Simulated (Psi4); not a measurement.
# TiF4 (SMILES [F][Ti]([F])([F])[F]): CCSD(T)/def2-SVP, part 2 of 2

Psi4 1.11.

**3. The distorted shape, same level**

Contents of f4ti.json:

```json
{
 "schema_name": "qcschema_input",
 "schema_version": 1,
 "molecule": {
  "schema_name": "qcschema_molecule",
  "schema_version": 2,
  "symbols": ["F", "Ti", "F", "F", "F"],
  "geometry": [0.45199603, -1.08962364, 3.27684746, 0.12118058, 0.34038881, 0.33550765, -2.24120385, 2.62128824, 0.48574087, -0.80816027, -2.26908864, -2.23683102, 2.96096651, 1.75832591, -0.51938556],
  "molecular_charge": 0,
  "molecular_multiplicity": 1,
  "fix_symmetry": "c1",
  "fix_com": true,
  "fix_orientation": true
 },
 "driver": "energy",
 "model": {
  "method": "ccsd(t)",
  "basis": "def2-SVP"
 },
 "keywords": {
  "reference": "rhf",
  "puream": true,
  "e_convergence": 1e-09,
  "d_convergence": 1e-08,
  "scf_type": "pk",
  "num_frozen_docc": 9
 }
}
```

The run is started by

```sh
$ psi4 --qcschema f4ti.json -n 1 --memory 2200MB
```

stdout:

```text
Psi4 1.11 release

   => Loading Basis Set <=

    Name: DEF2-SVP
    Role: ORBITAL
    Keyword: BASIS

         ---------------------------------------------------------
                                   SCF
                              RHF Reference
                        1 Threads,   2098 MiB Core
         ---------------------------------------------------------

  ==> Geometry <==

    Molecular point group: c1
    Full point group: C1

    Geometry (in Bohr), charge = 0, multiplicity = 1:

       Center              X                  Y                   Z               Mass
    ------------   -----------------  -----------------  -----------------  -----------------
         F            0.451996030000    -1.089623640000     3.276847460000    18.998403162730
         TI           0.121180580000     0.340388810000     0.335507650000    47.947941980000
         F           -2.241203850000     2.621288240000     0.485740870000    18.998403162730
         F           -0.808160270000    -2.269088640000    -2.236831020000    18.998403162730
         F            2.960966510000     1.758325910000    -0.519385560000    18.998403162730

  Running in c1 symmetry.

  Rotational constants: A =      0.10996  B =      0.09488  C =      0.09487 [cm^-1]
  Rotational constants: A =   3296.53972  B =   2844.32115  C =   2844.15648 [MHz]
  Nuclear repulsion =  320.404965706107077

  Charge       = 0
  Multiplicity = 1
  Electrons    = 58
  Nalpha       = 29
  Nbeta        = 29

  ==> Algorithm <==

  SCF Algorithm Type is PK.
  DIIS enabled.
  MOM disabled.
  Fractional occupation disabled.
  Guess Type is SAD.
  Energy threshold   = 1.00e-09
  Density threshold  = 1.00e-08
  Integral threshold = 1.00e-12

  ==> Primary Basis <==

  Basis Set: DEF2-SVP
    Blend: DEF2-SVP
    Number of shells: 35
    Number of basis functions: 87
    Number of Cartesian functions: 96
    Spherical Harmonics?: true
    Max angular momentum: 3

  ==> Integral Setup <==

  Using in-core PK algorithm.
   Calculation information:
      Number of atoms:                   5
      Number of AO shells:              35
      Number of primitives:             77
      Number of atomic orbitals:        96
      Number of basis functions:        87

      Integral cutoff                 1.00e-12
      Number of threads:                 1

  Performing in-core PK
  Using 14657412 doubles for integral storage.
  We computed 161619 shell quartets total.
  Whereas there are 198765 unique shell quartets.

  ==> DiskJK: Disk-Based J/K Matrices <==

    J tasked:                  Yes
    K tasked:                  Yes
    wK tasked:                  No
    Memory [MiB]:             1573
    Schwarz Cutoff:          1E-12

  Minimum eigenvalue in the overlap matrix is 3.4917438801E-02.
  Reciprocal condition number of the overlap matrix is 1.1473359255E-02.
    Using symmetric orthogonalization.

  ==> Pre-Iterations <==

  SCF Guess: Superposition of Atomic Densities via on-the-fly atomic UHF (no occupation information).

   -------------------------
    Irrep   Nso     Nmo
   -------------------------
     A         87      87
   -------------------------
    Total      87      87
   -------------------------

  ==> Iterations <==

                        Total Energy        Delta E     RMS |[F,P]|

   @RHF iter SAD: -1243.63160991579639   -1.24363e+03   0.00000e+00
   @RHF iter   1: -1245.56237097212670   -1.93076e+00   1.06390e-02 DIIS/ADIIS
   @RHF iter   2: -1245.33291052688287    2.29460e-01   1.51130e-02 DIIS/ADIIS
   @RHF iter   3: -1245.94377946977784   -6.10869e-01   7.05906e-04 DIIS/ADIIS
   @RHF iter   4: -1245.94562612460504   -1.84665e-03   1.99917e-04 DIIS/ADIIS
   @RHF iter   5: -1245.94587329169144   -2.47167e-04   8.05441e-05 DIIS
   @RHF iter   6: -1245.94592517364026   -5.18819e-05   4.21890e-05 DIIS
   @RHF iter   7: -1245.94593960528141   -1.44316e-05   1.28706e-05 DIIS
   @RHF iter   8: -1245.94594203612792   -2.43085e-06   2.97565e-06 DIIS
   @RHF iter   9: -1245.94594217427289   -1.38145e-07   4.92801e-07 DIIS
   @RHF iter  10: -1245.94594217664189   -2.36901e-09   1.28479e-07 DIIS
   @RHF iter  11: -1245.94594217685335   -2.11458e-10   6.01772e-08 DIIS
   @RHF iter  12: -1245.94594217691179   -5.84350e-11   2.38357e-08 DIIS
   @RHF iter  13: -1245.94594217691724   -5.45697e-12   1.02639e-08 DIIS
   @RHF iter  14: -1245.94594217691792   -6.82121e-13   2.25282e-09 DIIS
  Energy and wave function converged.

  ==> Post-Iterations <==

    Orbital Energies [Eh]
    ---------------------

    Doubly Occupied:

       1A   -183.709278     2A    -26.344251     3A    -26.344232
       4A    -26.344231     5A    -26.257944     6A    -21.876952
       7A    -18.251271     8A    -18.251268     9A    -18.251268
      10A     -3.201972    11A     -2.128713    12A     -2.128709
      13A     -2.109837    14A     -1.587297    15A     -1.572725
      16A     -1.572723    17A     -1.482318    18A     -0.746857
      19A     -0.746855    20A     -0.732148    21A     -0.723956
      22A     -0.723950    23A     -0.706613    24A     -0.692875
      25A     -0.692873    26A     -0.683420    27A     -0.625403
      28A     -0.606765    29A     -0.606764

    Virtual:

      30A     -0.010658    31A     -0.010650    32A      0.005746
      33A      0.027434    34A      0.027444    35A      0.047747
      36A      0.215631    37A      0.274974    38A      0.278305
      39A      0.278323    40A      0.736403    41A      0.736413
      42A      0.768113    43A      0.768138    44A      0.799754
      45A      1.327710    46A      1.376710    47A      1.376717
      48A      1.394056    49A      1.394068    50A      1.403759
      51A      1.444880    52A      1.542027    53A      1.542046
      54A      1.544109    55A      1.633711    56A      1.633734
      57A      1.681579    58A      1.707270    59A      1.707284
      60A      1.718577    61A      1.809067    62A      1.809074
      63A      1.843403    64A      1.912984    65A      1.912997
      66A      1.987800    67A      2.098762    68A      3.389634
      69A      3.389635    70A      3.389989    71A      3.405566
      72A      3.405568    73A      3.418072    74A      3.426461
      75A      3.426465    76A      3.438508    77A      3.495994
      78A      3.495995    79A      3.568451    80A      3.568458
      81A      3.617914    82A      3.624048    83A      3.624099
      84A      3.649528    85A      3.649543    86A      3.656428
      87A      3.739731

    Final Occupation by Irrep:
              A
    DOCC [    29 ]
    NA   [    29 ]
    NB   [    29 ]

  @RHF Final Energy: -1245.94594217691792

   => Energetics <=

    Nuclear Repulsion Energy =            320.4049657061070775
    One-Electron Energy =               -2353.2948799924306513
    Two-Electron Energy =                 786.9439721094055358
    Total Energy =                      -1245.9459421769179244

Computation Completed

Properties will be evaluated at   0.000000,   0.000000,   0.000000 [a0]

Properties computed using the SCF density matrix

 Multipole Moments:

 ------------------------------------------------------------------------------------
     Multipole            Electronic (a.u.)      Nuclear  (a.u.)        Total (a.u.)
 ------------------------------------------------------------------------------------

 L = 1.  Multiply by 2.5417464519 to convert [e a0] to [Debye]
 Dipole X            :         -5.7841856            5.9383585            0.1541730
 Dipole Y            :        -16.2435639           16.6766706            0.4331067
 Dipole Z            :        -16.0116404           16.4385140            0.4268737
 Magnitude           :                                                    0.6273531

 ------------------------------------------------------------------------------------

	total time  =          2 seconds =       0.03 minutes
 MINTS: Wrapper to libmints.

   Calculation information:
      Number of threads:                 1
      Number of atoms:                   5
      Number of AO shells:              35
      Number of SO shells:              35
      Number of primitives:             77
      Number of atomic orbitals:        96
      Number of basis functions:        87

      Number of irreps:                  1
      Integral cutoff                 1.00e-12
      Number of functions per irrep: [  87 ]

 OEINTS: Overlap, kinetic, potential, dipole, and quadrupole integrals
         stored in file 35.

      Computing two-electron integrals...done
      Computed 6223505 non-zero two-electron integrals.
        Stored in file 33.

	Wfn Parameters:
	--------------------
	Wavefunction         = CCSD_T
	Number of irreps     = 1
	Number of MOs        = 87
	Number of active MOs = 78
	AO-Basis             = NONE
	Semicanonical        = false
	Reference            = RHF
	Print Level          = 1

	IRREP	# MOs	# FZDC	# DOCC	# SOCC	# VIRT	# FZVR
	-----	-----	------	------	------	------	------
	 A	   87	    9	    20	    0	    58	    0
	Transforming integrals...
	IWL integrals will be deleted.
	(OO|OO)...
	Presorting SO-basis two-electron integrals.
	Sorting File: SO Ints (nn|nn) nbuckets = 1
	Constructing frozen core operators
	Starting first half-transformation.
	Sorting half-transformed integrals.
	First half integral transformation complete.
	Starting second half-transformation.
	Two-electron integral transformation complete.
	(OO|OV)...
	Starting second half-transformation.
	Two-electron integral transformation complete.
	(OO|VV)...
	Starting second half-transformation.
	Two-electron integral transformation complete.
	(OV|OO)...
	Starting first half-transformation.
	Sorting half-transformed integrals.
	First half integral transformation complete.
	Starting second half-transformation.
	Two-electron integral transformation complete.
	(OV|OV)...
	Starting second half-transformation.
	Two-electron integral transformation complete.
	(OV|VV)...
	Starting second half-transformation.
	Two-electron integral transformation complete.
	(VV|OO)...
	Starting first half-transformation.
	Sorting half-transformed integrals.
	First half integral transformation complete.
	Starting second half-transformation.
	Two-electron integral transformation complete.
	(VV|OV)...
	Starting second half-transformation.
	Two-electron integral transformation complete.
	(VV|VV)...
	Starting second half-transformation.
	Two-electron integral transformation complete.
	Frozen core energy     =  -1261.13514685568293

	Size of irrep 0 of <ab|cd> integrals:     11.316 (MW) /     90.532 (MB)
	Total:                                    11.316 (MW) /     90.532 (MB)

	Size of irrep 0 of <ia|bc> integrals:      3.902 (MW) /     31.218 (MB)
	Total:                                     3.902 (MW) /     31.218 (MB)

	Size of irrep 0 of tijab amplitudes:       1.346 (MW) /     10.765 (MB)
	Total:                                     1.346 (MW) /     10.765 (MB)

	Nuclear Rep. energy          =    320.40496570610708
	SCF energy                   =  -1245.94594217691792
	One-electron energy          =   -562.28597701315948
	Two-electron energy          =    257.07021598581929
	Reference energy             =  -1245.94594217691611

	total time  =          3 seconds =       0.05 minutes
            **************************
            *                        *
            *        CCENERGY        *
            *                        *
            **************************

    Nuclear Rep. energy (wfn)     =  320.404965706107077
    SCF energy          (wfn)     = -1245.945942176917924
    Reference energy    (file100) = -1245.945942176916105

    Input parameters:
    -----------------
    Wave function   =     CCSD_T
    Reference wfn   =     RHF
    Brueckner       =     No
    Memory (Mbytes) =     2200.0
    Maxiter         =     50
    R_Convergence   =     1.0e-07
    E_Convergence   =     1.0e-09
    Restart         =     Yes
    DIIS            =     Yes
    AO Basis        =     NONE
    ABCD            =     NEW
    Cache Level     =     2
    Cache Type      =     LOW
    Print Level     =     1
    Num. of threads =     1
    # Amps to Print =     10
    Print MP2 Amps? =     No
    Analyze T2 Amps =     No
    Print Pair Ener =     No
    Local CC        =     No
    SCS-MP2         =     False
    SCSN-MP2        =     False
    SCS-CCSD        =     False

MP2 correlation energy -1.0736199122623276
                Solving CC Amplitude Equations
                ------------------------------
  Iter             Energy              RMS        T1Diag      D1Diag    New D1Diag    D2Diag
  ----     ---------------------    ---------   ----------  ----------  ----------   --------
     0        -1.073619912262328    0.000e+00    0.000000    0.000000    0.000000    0.134499
     1        -1.006900849096223    2.005e-01    0.027415    0.078203    0.078203    0.112444
     2        -1.053042700428578    1.538e-01    0.018460    0.052535    0.052535    0.130367
     3        -1.060235559911968    3.314e-02    0.021867    0.065119    0.065119    0.132679
     4        -1.061356387511744    1.154e-02    0.023578    0.070632    0.070632    0.134637
     5        -1.061000287539435    4.862e-03    0.023868    0.072288    0.072288    0.134730
     6        -1.060724279907580    1.990e-03    0.024001    0.073464    0.073464    0.134738
     7        -1.060754345781345    1.135e-03    0.024127    0.074357    0.074357    0.134672
     8        -1.060770748262812    4.169e-04    0.024157    0.074697    0.074697    0.134627
     9        -1.060763876542462    1.646e-04    0.024151    0.074731    0.074731    0.134587
    10        -1.060777695780807    6.713e-05    0.024149    0.074741    0.074741    0.134581
    11        -1.060775635217239    3.530e-05    0.024151    0.074755    0.074755    0.134573
    12        -1.060776108558637    2.135e-05    0.024150    0.074751    0.074751    0.134571
    13        -1.060776140666948    7.831e-06    0.024150    0.074754    0.074754    0.134569
    14        -1.060775570278108    3.916e-06    0.024150    0.074753    0.074753    0.134569
    15        -1.060775627562928    1.700e-06    0.024150    0.074753    0.074753    0.134569
    16        -1.060775549741739    6.733e-07    0.024150    0.074753    0.074753    0.134569
    17        -1.060775568367317    3.576e-07    0.024150    0.074753    0.074753    0.134569
    18        -1.060775577177517    1.705e-07    0.024150    0.074753    0.074753    0.134569
    19        -1.060775578810268    7.043e-08    0.024150    0.074753    0.074753    0.134569
    20        -1.060775577215260    3.018e-08    0.024150    0.074753    0.074753    0.134569
    21        -1.060775577222393    1.537e-08    0.024150    0.074753    0.074753    0.134569
    22        -1.060775575955341    7.273e-09    0.024150    0.074753    0.074753    0.134569

    Iterations converged.

    Largest TIA Amplitudes:
             12   0         0.0614765941
             11   1         0.0614758583
              9   3         0.0501030107
              8   4         0.0501002782
             10   2         0.0436442279
             17   2        -0.0368403913
             18   0        -0.0351496258
             19   1        -0.0351481264
             13   2        -0.0286858956
             18   4        -0.0192266480

    Largest TIjAb Amplitudes:
     17  17   2   2        -0.0355194705
      9   9   3   3        -0.0307450328
      8   8   4   4        -0.0307429958
      3   3   2   2        -0.0304120136
      1   1   1   1        -0.0260048425
      2   2   0   0        -0.0260028939
      1   1   3   3        -0.0224148887
     17  17  24  24        -0.0224147911
      2   2   4   4        -0.0224081689
      8   9   4   3        -0.0223732680

    SCF energy       (wfn)                    = -1245.945942176917924
    Reference energy (file100)                = -1245.945942176916105

    Opposite-spin MP2 correlation energy      =   -0.758785158666629
    Same-spin MP2 correlation energy          =   -0.314834753595699
    Singles MP2 correlation energy            =   -0.000000000000000
    MP2 correlation energy                    =   -1.073619912262328
      * MP2 total energy                      = -1247.019562089178407

    Opposite-spin CCSD correlation energy     =   -0.786316506566116
    Same-spin CCSD correlation energy         =   -0.274459069389225
    Singles CCSD correlation energy           =    0.000000000000000
    CCSD correlation energy                   =   -1.060775575955341
      * CCSD total energy                     = -1247.006717752871509

            **************************
            *                        *
            *        CCTRIPLES       *
            *                        *
            **************************

    Wave function   =    CCSD_T
    Reference wfn   =      RHF

    Nuclear Rep. energy (wfn)                =  320.404965706107077
    SCF energy          (wfn)                = -1245.945942176917924
    Reference energy    (file100)            = -1245.945942176916105
    CCSD energy         (file100)            =   -1.060775575955341
    Total CCSD energy   (file100)            = -1247.006717752871509

    Number of ijk index combinations:             1540
    Approx. words needed per explicit thread:          780448
    Number of threads for explicit ijk threading:    1

    MKL num_threads set to 1 for explicit threading.

    (T) energy                                =   -0.038357334801820
      * CCSD(T) total energy                  = -1247.045075087673240

    Psi4 run time: 0:00:44.40
```

The result, in JSON:

```text
{
 "driver": "energy",
 "model": {
  "method": "ccsd(t)",
  "basis": "def2-SVP"
 },
 "success": true,
 "return_result": -1247.0450750876732,
 "properties": {
  "calcinfo_nbasis": 87,
  "calcinfo_nmo": 87,
  "calcinfo_nalpha": 29,
  "calcinfo_nbeta": 29,
  "calcinfo_natom": 5,
  "nuclear_repulsion_energy": 320.4049657061071,
  "return_energy": -1247.0450750876732,
  "scf_one_electron_energy": -2353.2948799924307,
  "scf_two_electron_energy": 786.9439721094055,
  "scf_dipole_moment": [0.15417295269170772, 0.4331067297905875, 0.42687367378720253],
  "scf_total_energy": -1245.945942176918,
  "scf_iterations": 14,
  "mp2_same_spin_correlation_energy": -0.314834753595699,
  "mp2_opposite_spin_correlation_energy": -0.7587851586666285,
  "mp2_singles_energy": -3.036636517274081e-28,
  "mp2_doubles_energy": -1.0736199122623276,
  "mp2_correlation_energy": -1.0736199122623276,
  "mp2_total_energy": -1247.0195620891784,
  "ccsd_same_spin_correlation_energy": -0.2744590693892246,
  "ccsd_opposite_spin_correlation_energy": -0.7863165065661162,
  "ccsd_singles_energy": 0.0,
  "ccsd_doubles_energy": -1.0607755759553408,
  "ccsd_correlation_energy": -1.0607755759553406,
  "ccsd_total_energy": -1247.0067177528715,
  "ccsd_iterations": 22,
  "ccsd_prt_pr_correlation_energy": -1.0991329107571606,
  "ccsd_prt_pr_total_energy": -1247.0450750876732
 }
}
```

It took 46 s on 1 thread of Intel Xeon 6975P-C (Granite Rapids), shared host; peak memory 0.52 GiB.

**4. What came out**

What follows sums up all 2 parts.

Level: CCSD(T)/def2-SVP, 9 core orbitals frozen.

| quantity | value |
| --- | --- |
| first shape: total energy | -1247.07353 Eh |
| first shape: HOMO energy (Hartree–Fock orbitals) | -18.07 eV |
| first shape: LUMO energy (Hartree–Fock orbitals) | 0.74 eV |
| first shape: HOMO–LUMO gap (Hartree–Fock orbitals) | 18.81 eV |
| first shape: correlation energy (9 core orbitals frozen) | -1093.6 mEh |
| first shape: (T) correction | -35.67 mEh |
| first shape: T1 diagnostic | 0.022 |
| distorted shape: total energy | -1247.04508 Eh |
| distorted shape: HOMO energy (Hartree–Fock orbitals) | -16.51 eV |
| distorted shape: LUMO energy (Hartree–Fock orbitals) | -0.29 eV |
| distorted shape: HOMO–LUMO gap (Hartree–Fock orbitals) | 16.22 eV |
| distorted shape: correlation energy (9 core orbitals frozen) | -1099.1 mEh |
| distorted shape: (T) correction | -38.36 mEh |
| distorted shape: T1 diagnostic | 0.024 |
| energy change with the Ti2–F4 bond stretched from 1.740 to 2.000 Å | 0.774 eV |

With the Ti2–F4 bond stretched from 1.740 to 2.000 Å the energy rises by 0.77 eV (17.9 kcal/mol). The first shape isn't relaxed at this level, so the change isn't measured from a minimum. The triples (first shape) make up 3.3 % of the correlation energy. The triples (distorted shape) make up 3.5 % of the correlation energy.
